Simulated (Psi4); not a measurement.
**BCl2F (dichlorofluoroborane): wB97X-D/def2-SVP (sweep point 2)**

Aim: the vertical singlet–triplet gap of BCl2F (dichlorofluoroborane) at wB97X-D/def2-SVP (sweep point 2), from 2 runs. 

The calculation is run with Psi4 1.11.

### Step 1. Starting point

BCl2F has 4 atoms, charge 0, and is taken as a singlet. As SMILES, `FB(Cl)Cl`. Geometry: relaxed at PBE0-D4/def2-TZVP.

Bond lengths: F1–B2 1.310 Å, B2–Cl3 1.739 Å, B2–Cl4 1.739 Å. Angles: F1–B2–Cl3 119.3°, F1–B2–Cl4 119.3°, Cl3–B2–Cl4 121.5°.

### Step 2. The energy at wB97X-D/def2-SVP (sweep point 2)

File input.inp:

```
memory 1600 mb

molecule system {
  0 1
  F      0.21612798    -2.20213565    -1.47623515
  B      0.01494773    -0.15233082    -0.10212080
  Cl    -2.92820622     0.70634183     1.07982730
  Cl     2.69713051     1.64810574     0.49852865
  units bohr
  symmetry c1
}

set {
  basis def2-SVP
  reference rks
  puream true
  scf_type pk
  dft_radial_points 99
  dft_spherical_points 590
}

E, wfn = energy("wb97x-d", return_wfn=True)
```

Command:

```
$ psi4 input.inp input.out -n 1
```

input.out, shortened:

```text
[...]
  Running in c1 symmetry.
[...]
  Nuclear repulsion =  181.669072837694472
[...]
  Multiplicity = 1
[...]
  Nalpha       = 24
  Nbeta        = 24
[...]
    Number of basis functions: 64
[...]
   @RKS iter   1: -1044.76808905261873   -2.46362e-01   5.59836e-03 DIIS/ADIIS
[...]
   @RKS iter   8: -1044.81443130482489   -7.48310e-09   3.16903e-07 DIIS
[...]
    Orbital Energies [Eh]
    ---------------------
    Doubly Occupied:
       1A   -101.699455     2A   -101.699419     3A    -24.855874
       4A     -9.608233     5A     -9.608208     6A     -7.359704
       7A     -7.359679     8A     -7.354138     9A     -7.354127
      10A     -7.352511    11A     -7.352507    12A     -7.022214
      13A     -1.336953    14A     -0.976142    15A     -0.945143
      16A     -0.676437    17A     -0.602783    18A     -0.589489
      19A     -0.582436    20A     -0.488372    21A     -0.461612
      22A     -0.447023    23A     -0.427290    24A     -0.410173
[...]
  @RKS Final Energy: -1044.81443130482489
   => Energetics <=
    Nuclear Repulsion Energy =            181.6690728376944719
    One-Electron Energy =               -1804.3433705007657863
    Two-Electron Energy =                 629.4667708643042943
    DFT Exchange-Correlation Energy =     -51.6065301923686448
    Empirical Dispersion Energy =          -0.0003743136891261
    VV10 Nonlocal Energy =                  0.0000000000000000
    Total Energy =                      -1044.8144313048248932
[...]
 Multipole Moments:
 ------------------------------------------------------------------------------------
     Multipole            Electronic (a.u.)      Nuclear  (a.u.)        Total (a.u.)
 ------------------------------------------------------------------------------------
 L = 1.  Multiply by 2.5417464519 to convert [e a0] to [Debye]
 Dipole X            :          0.0717415           -0.0786930           -0.0069515
 Dipole Y            :         -0.7309986            0.8018151            0.0708166
 Dipole Z            :         -0.4900446            0.5375133            0.0474687
 Magnitude           :                                                    0.0855371
[...]
```

It took 7.8 s on 1 thread of Intel Xeon at 2.70GHz, shared host; peak memory 0.58 GiB.

### Step 3. The triplet at the same level

File input.inp:

```
memory 1600 MB

molecule system {
  0 3
  F      0.21612798    -2.20213565    -1.47623515
  B      0.01494773    -0.15233082    -0.10212080
  Cl    -2.92820622     0.70634183     1.07982730
  Cl     2.69713051     1.64810574     0.49852865
  units au
  symmetry c1
}

set basis def2-SVP
set reference uks
set puream true
set scf_type pk
set dft_radial_points 99
set dft_spherical_points 590
set maxiter 100

result = energy('wb97x-d')
```

Command:

```
$ psi4 -n 1 input.inp input.out
```

input.out, shortened:

```text
[...]
  Running in c1 symmetry.
[...]
  Nuclear repulsion =  181.669072837694472
[...]
  Multiplicity = 3
[...]
  Nalpha       = 25
  Nbeta        = 23
[...]
    Number of basis functions: 64
[...]
   @UKS iter   1: -1044.49179001674179    2.99368e-02   6.07726e-03 DIIS/ADIIS
[...]
   @UKS iter  11: -1044.55390486764759   -2.08532e-07   8.92786e-07 DIIS
[...]
   @S^2 Observed:                2.007347769E+00
[...]
    Orbital Energies [Eh]
    ---------------------
    Alpha Occupied:
       1A   -101.748730     2A   -101.748694     3A    -24.794592
       4A     -9.654873     5A     -9.654850     6A     -7.409975
       7A     -7.409967     8A     -7.402510     9A     -7.402488
      10A     -7.397466    11A     -7.397454    12A     -6.904647
      13A     -1.279471    14A     -1.007320    15A     -0.980935
      16A     -0.641026    17A     -0.587127    18A     -0.582058
      19A     -0.551289    20A     -0.493543    21A     -0.484413
      22A     -0.478808    23A     -0.464093    24A     -0.460501
      25A     -0.158735
    Alpha Virtual:
[...]
  @UKS Final Energy: -1044.55390486764759
   => Energetics <=
    Nuclear Repulsion Energy =            181.6690728376944719
    One-Electron Energy =               -1803.7639309139563011
    Two-Electron Energy =                 629.1318788176541830
    DFT Exchange-Correlation Energy =     -51.5905512953508421
    Empirical Dispersion Energy =          -0.0003743136891261
    VV10 Nonlocal Energy =                  0.0000000000000000
    Total Energy =                      -1044.5539048676475886
[...]
 Multipole Moments:
 ------------------------------------------------------------------------------------
     Multipole            Electronic (a.u.)      Nuclear  (a.u.)        Total (a.u.)
 ------------------------------------------------------------------------------------
 L = 1.  Multiply by 2.5417464519 to convert [e a0] to [Debye]
 Dipole X            :          0.0166902           -0.0786930           -0.0620028
 Dipole Y            :         -0.1700007            0.8018151            0.6318144
 Dipole Z            :         -0.1139524            0.5375133            0.4235609
 Magnitude           :                                                    0.7631760
[...]
```

Wall time 11 s (1 thread of Intel Xeon at 2.70GHz, shared host); peak memory 0.58 GiB.

### Step 4. Summary of results

At wB97X-D/def2-SVP (sweep point 2):

| quantity | value |
| --- | --- |
| singlet: total energy | -1044.81443 Eh |
| singlet: dipole moment | 0.22 D |
| singlet: HOMO energy | -11.16 eV |
| singlet: LUMO energy | 1.23 eV |
| singlet: HOMO–LUMO gap | 12.39 eV |
| singlet: dispersion energy | -0.98 kJ/mol |
| triplet: total energy | -1044.55390 Eh |
| triplet: dipole moment | 1.94 D |
| triplet: HOMO energy (highest over α and β) | -4.32 eV |
| triplet: dispersion energy | -0.98 kJ/mol |
| triplet: ⟨S²⟩ | 2.007 |
| vertical energy of the triplet above the singlet | 7.089 eV |

In words: At this shape the triplet lies 7.09 eV (684 kJ/mol) above the singlet.
